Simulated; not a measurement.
# IrRh3: from a guess to a relaxed structure, part 2 of 2

The task: take a trial cell of IrRh3 to zero force and stress.

DFT PBE, scalar-relativistic, plane waves, PAW. The steps go on from the part before.

## 4. Spin check on a coarse mesh

Input file input.yaml:

```yaml
crystal:
  lattice:
    - [2.7306155134, 0.0, 0.0]
    - [0.0, 2.7306155134, 0.0]
    - [0.0, 0.0, 7.6047151743]
  atoms:
    - { symbol: Ir, position: [0.0, 0.0, 0.0], spin: 1.0 }
    - { symbol: Rh, position: [0.5, 0.5, 0.248307977], spin: 1.0 }
    - { symbol: Rh, position: [0.0, 0.0, 0.5], spin: 1.0 }
    - { symbol: Rh, position: [0.5, 0.5, 0.751692023], spin: 1.0 }
basis:
  ecutwfc: 420
kpoints:
  mp_grid: { grid: [6, 6, 2] }
hamiltonian:
  xc: pbe
scf:
  occupations: { method: gaussian, width: 0.1 }
  lower_state_search: "off"
output:
  forces: true
  stress: true
  eigenvalues: true
  populations: true
magnetization:
  spin_polarized: true
```

Run with:

```console
dft run input.yaml --threads 1 --pin off --max-ram 2560MiB --backend cpu --events-out ev --progress --plain --runs-dir out
```

Output (excerpt; [...] marks lines left out):

```text
[...]
SCF converged after 19 iterations
Magnetization: 0.0000 μB (34.0000 up, 34.0000 down)
Absolute magnetization: 0.0000 μB (∫|ρ↑−ρ↓|, with the PAW one-centre terms)
Spin contamination: 0.0000 ħ² per cell (⟨S²⟩ above its minimum at these occupations)
Per-site moments (μB) at R_I (Å): [(-8.946213967602639e-8, 1.1140441071015432), (2.548762391351289e-7, 1.1140441071015432), (-2.1038259206509526e-7, 1.1214920848101766), (2.548762390791687e-7, 1.1140441071015432)]
Free energy (F): -31143.968767 eV
[...]
E sigma→0 (E₀):  -31143.957256 eV
Entropy (-TS):   -0.023022 eV (-5.756 meV/atom)
Fermi energy:    22.488932 eV
[...]
--- Forces (eV/Å), atoms counted from 1 ---
  atom   1  Ir     0.00000000     0.00000000     0.00000000
  atom   2  Rh     0.00000000     0.00000000    -0.00432494
  atom   3  Rh     0.00000000     0.00000000     0.00000000
  atom   4  Rh    -0.00000000     0.00000000     0.00432494
[...]
--- Stress (GPa, compression-positive) ---
        0.065334      -0.000000       0.000000
       -0.000000       0.065334       0.000000
        0.000000       0.000000      -0.027355
  P = ⅓ Tr σ = 0.0344 GPa (0.344 kbar)
--- Band table (eV; the first three rows and the last of 40) ---
[...]
--- Löwdin populations: 4 sites ---
  site symbol       q [e]    m [muB]
     0     Ir     16.7283    -0.0000
     1     Rh     16.9358     0.0000
     2     Rh     16.9429    -0.0000
     3     Rh     16.9358     0.0000
  spilling = 0.006723 (of n_electrons = 68.000000)
```

Wall time 13 s (1 thread of Intel Xeon at 2.70GHz, shared host); peak memory 0.4 GiB.

Per atom:

| atom | Löwdin electrons |
| --- | --- |
| Ir1 | 16.73 |
| Rh2 | 16.94 |
| Rh3 | 16.94 |
| Rh4 | 16.94 |

The Löwdin counts miss 0.46 of the 68 electrons, which the atomic orbitals do not span, so they are no charges.

The same cell is solved with trial moments on Ir and Rh. The largest site moment that stays is 0.00 μB and the cell's total 0.00 μB. The workflow keeps spin only above 0.25 μB on a site, so the next run goes without spin.

## 5. Relaxation on the finer mesh

The end of the coarse run is made exact in the group found at a tolerance of 0.06 Å and reduced to its primitive cell.

Input file input.yaml:

```yaml
crystal:
  lattice:
    - [2.7306155134, 0.0, 0.0]
    - [0.0, 2.7306155134, 0.0]
    - [0.0, 0.0, 7.6047151743]
  atoms:
    - { symbol: Ir, position: [0.0, 0.0, 0.0] }
    - { symbol: Rh, position: [0.5, 0.5, 0.248307977] }
    - { symbol: Rh, position: [0.0, 0.0, 0.5] }
    - { symbol: Rh, position: [0.5, 0.5, 0.751692023] }
basis:
  ecutwfc: 420
kpoints:
  mp_grid: { grid: [16, 16, 6] }
hamiltonian:
  xc: pbe
scf:
  occupations: { method: gaussian, width: 0.1 }
output:
  forces: true
  stress: true
  eigenvalues: true
  write_density: true
  write_potential: true
  elf: true
  volumetric_format: npy
relax:
  adjacent_minimum: "off"
  f_tol: 0.01
  max_steps: 80
  cell: { stress_tol: 0.05 }
```

Run with:

```console
dft run input.yaml --threads 1 --pin off --max-ram 2560MiB --backend cpu --events-out ev --progress --plain --runs-dir out
```

Output (excerpt; [...] marks lines left out):

```text
Warning: RAYON_NUM_THREADS=1 ignored (pool sized by the plan → 1); use --threads N
[...]
[... 4 set-up lines as earlier in the session ...]
[...]
Crystal: 4 atoms, lattice volume = 56.703 Å³
Basis set: ecut = 420 eV, 1141 PW (Γ), exchange–correlation on 40×40×108 points (8 copies of the dense FFT grid, shifted against one another)
Bands: 41, of which v1, the nominal top of the filled ones, is band 34 counted from 1 (33 counted from 0)
[... 2 set-up lines as earlier in the session ...]
k-points: 180 of 1536
[...]
        0.000000       0.010619       0.000000
        0.000000       0.000000       0.015393
  P = ⅓ Tr σ = 0.0122 GPa (0.122 kbar)
--- Band table (eV; the first three rows and the last of 180) ---
[...]
--- Relaxed structure (4 steps of the walk, 4 accepted, 1 SCFs on fresh bases) ---
  F+E_penalty+E_count = -31144.03410011 eV   max|allowed force component| = 3.269e-5 eV/Å   (the final SCF, on the basis selected at the relaxed cell)
  cell:  # Å, volume = 56.6200 Å³
    - [2.7148295004796332, 1.916436298887769e-33, 1.7111038382926507e-34]
    - [1.916436298887769e-33, 2.7148295004796332, 8.320242413698013e-34]
    - [2.8592360791940472e-34, 2.317172572513509e-33, 7.682179194307915]
  atoms:
    - { symbol: Ir, position: [-1.0319977614975389e-33, -4.7866705222766784e-34, -2.6731823964695e-20] }
    - { symbol: Rh, position: [0.49999999999999994, 0.49999999999999994, 0.24865001007330423] }
    - { symbol: Rh, position: [3.3646860207671875e-34, 2.9238673814036215e-35, 0.49999999999999994] }
    - { symbol: Rh, position: [0.49999999999999994, 0.49999999999999994, 0.7513499899266958] }
```

Wall time 2 min (1 thread of Intel Xeon at 2.70GHz, shared host); peak memory 0.6 GiB.

Step by step:

| step | energy from step 1 (eV/cell) | largest force component (eV/Å) | pressure (GPa) | volume (Å³) |
| --- | --- | --- | --- | --- |
| 1 | 0.0000 | 0.0662 | -0.33 | 56.70 |
| 2 | -0.0030 | 0.0828 | 0.54 | 56.51 |
| 3 | -0.0080 | 0.0056 | -0.07 | 56.64 |
| 4 | -0.0081 | 0.0000 | 0.01 | 56.62 |
| 5 | -0.0080 | 0.0000 | 0.01 | 56.62 |

Step 1 is the start. Step 5 repeats the geometry before it on a plane-wave basis chosen anew for that cell, so its energy need not be comparable with the rows above.

|  | before | after | change |
| --- | --- | --- | --- |
| a (Å) | 2.731 | 2.715 | -0.6 % |
| b (Å) | 2.731 | 2.715 | -0.6 % |
| c (Å) | 7.605 | 7.682 | +1.0 % |
| volume (Å³/atom) | 14.18 | 14.15 | -0.1 % |
| shortest distance (Å) | 2.701 | 2.708 | +0.3 % |
| space group (0.01 Å) | P4/mmm | P4/mmm | same |

The run keeps the 16 symmetry operations of the start, so it could not have lowered the symmetry.

Density in a lattice plane of the grid's cell (edges 2.71 and 7.68 Å, at 0.000 of the third edge), which holds Ir and Rh.

Ten even steps from ' ' (0.16 e/Å³) to '@' (14.69 e/Å³):
```
++==..      ..==
....          ..
                
                
                
                
                
....          ..
**==..      ..==
@@**::      ::**
**==..      ..==
....          ..
                
                
                
                
                
....          ..
++==..      ..==
**++::      ::++
```
Columns run along the first of these edges and rows up along the second, over one cell in 8 and 20 even steps from the bottom left corner. Atoms in the plane (fractional): Ir at (1.00, 1.00), Rh at (0.00, 0.50).

ELF in the same plane.

Values, 12 rows by 6 columns:
```
0.66 0.49 0.26 0.32 0.26 0.49
0.26 0.27 0.28 0.26 0.28 0.27
0.18 0.20 0.24 0.27 0.24 0.20
0.20 0.22 0.27 0.28 0.27 0.22
0.65 0.46 0.22 0.27 0.22 0.46
0.77 0.72 0.34 0.27 0.34 0.72
0.65 0.46 0.22 0.27 0.22 0.46
0.20 0.22 0.27 0.28 0.27 0.22
0.18 0.20 0.24 0.27 0.24 0.20
0.26 0.27 0.28 0.26 0.28 0.27
0.66 0.49 0.26 0.32 0.26 0.49
0.28 0.65 0.38 0.37 0.38 0.65
```
Columns run along the first of these edges and rows up along the second, over one cell in 6 and 12 even steps from the bottom left corner. Atoms in the plane (fractional): Ir at (1.00, 1.00), Rh at (0.00, 0.50).

Both are smooth fields of the valence electrons: close to the nuclei they are not physical.

## 6. Changing settings: structure, occupations.width 0.025, lower_state_search off, spin_polarized true

Input file input.yaml:

```yaml
crystal:
  lattice:
    - [2.7148295005, 0.0, 0.0]
    - [0.0, 2.7148295005, 0.0]
    - [0.0, 0.0, 7.6821791943]
  atoms:
    - { symbol: Ir, position: [0.0, 0.0, 0.0], spin: 0.2 }
    - { symbol: Rh, position: [0.5, 0.5, 0.2486500101], spin: 0.2 }
    - { symbol: Rh, position: [0.0, 0.0, 0.5], spin: 0.2 }
    - { symbol: Rh, position: [0.5, 0.5, 0.7513499899], spin: 0.2 }
basis:
  ecutwfc: 420
kpoints:
  mp_grid: { grid: [16, 16, 6] }
hamiltonian:
  xc: pbe
scf:
  occupations: { method: gaussian, width: 0.025 }
  lower_state_search: "off"
output:
  forces: true
  eigenvalues: true
  stress: true
magnetization:
  spin_polarized: true
```

Run with:

```console
dft run input.yaml --threads 1 --pin off --max-ram 2560MiB --backend cpu --events-out ev --progress --plain --runs-dir out
```

Output (excerpt; [...] marks lines left out):

```text
Warning: RAYON_NUM_THREADS=1 ignored (pool sized by the plan → 1); use --threads N
[...]
[... 4 set-up lines as earlier in the session ...]
[...]
Crystal: 4 atoms, lattice volume = 56.620 Å³
Basis set: ecut = 420 eV, 1149 PW (Γ), exchange–correlation on 40×40×108 points (8 copies of the dense FFT grid, shifted against one another)
Bands: 42, of which v1, the nominal top of the filled ones, is band 34 counted from 1 (33 counted from 0)
[... 2 set-up lines as earlier in the session ...]
Magnetic group: BNS 123.339 (UNI 999), of the structure as read, at distance tolerance 3.8e-5 Å
k-points: 180 of 1536
[...]
Starting moments: Σ|m| = 0.8 μB on 4 of 4 sites
[...]
WARN: the starting moments were not kept: the SCF closed with an absolute magnetisation of 7.6e-6 μB, where they sum to 0.8 μB in size (4 sites). That is at most 0.1 of that sum. Measured as dr2_m measures the in/out step, that magnetisation stands 1.0e-11 eV from none, at or under the [...]
SCF converged after 17 iterations
Magnetization: 0.0000 μB (34.0000 up, 34.0000 down)
Absolute magnetization: 0.0000 μB (∫|ρ↑−ρ↓|, with the PAW one-centre terms)
Spin contamination: 0.0000 ħ² per cell (⟨S²⟩ above its minimum at these occupations)
Per-site moments (μB) at R_I (Å): [(-9.768320504293302e-7, 1.1170995101361898), (2.2313345127723975e-6, 1.1170995101361898), (1.258465103819652e-6, 1.11986716895625), (2.231334512790187e-6, 1.1170995101361898)]
Free energy (F): -31144.022242 eV
[...]
E sigma→0 (E₀):  -31144.021574 eV
Entropy (-TS):   -0.001337 eV (-0.334 meV/atom)
Fermi energy:    22.600416 eV
[...]
--- Forces (eV/Å), atoms counted from 1 ---
  atom   1  Ir     0.00000000     0.00000000     0.00000000
  atom   2  Rh     0.00000000     0.00000000     0.00486446
  atom   3  Rh    -0.00000000     0.00000000     0.00000000
  atom   4  Rh     0.00000000     0.00000000    -0.00486446
[...]
--- Stress (GPa, compression-positive) ---
       -0.103815       0.000000       0.000000
        0.000000      -0.103815       0.000000
        0.000000       0.000000       0.066745
  P = ⅓ Tr σ = -0.0470 GPa (-0.470 kbar)
--- Band table (eV; the first three rows and the last of 360) ---
[...]
```

Wall time 60 s (1 thread of Intel Xeon at 2.70GHz, shared host); peak memory 0.79 GiB.

| run | ending | energy change | pressure (GPa) | gap (eV) | force (eV/Å) | cycles | time |
| --- | --- | --- | --- | --- | --- | --- | --- |
| step 5 | converged | 0 | 0.0 | 0.00 | 0.00 | - | 2 min |
| variant | converged | -0.1 meV/atom (σ→0) | 0.0 | 0.00 | 0.00 | 17 | 60 s |


## 7. Results

What follows sums up all 2 parts. Changes of volume or cell count from the first structure of part 1.

| quantity | value |
| --- | --- |
| symmetry at the end (tolerance 0.05 Å) | space group P4/mmm (No. 123) |
| conventional cell | a = 2.715 Å, b = 2.715 Å, c = 7.682 Å, α = 90.00°, β = 90.00°, γ = 90.00° |
| volume | 14.15 Å³/atom |
| energy over the elements | -0.01 eV/atom |
| gap on the mesh | none (metal) |

In words: The space group P4/mmm (No. 123) is kept, and the volume per atom grows by 3.1 % from the first guess. The formation energy of this structure is too near zero to say whether it is bound against the elements. No finished test with a distortion of lower symmetry is shown, so the end may be a saddle point. Spin-orbit coupling is left out for Ir. Other magnetic orders were not searched.
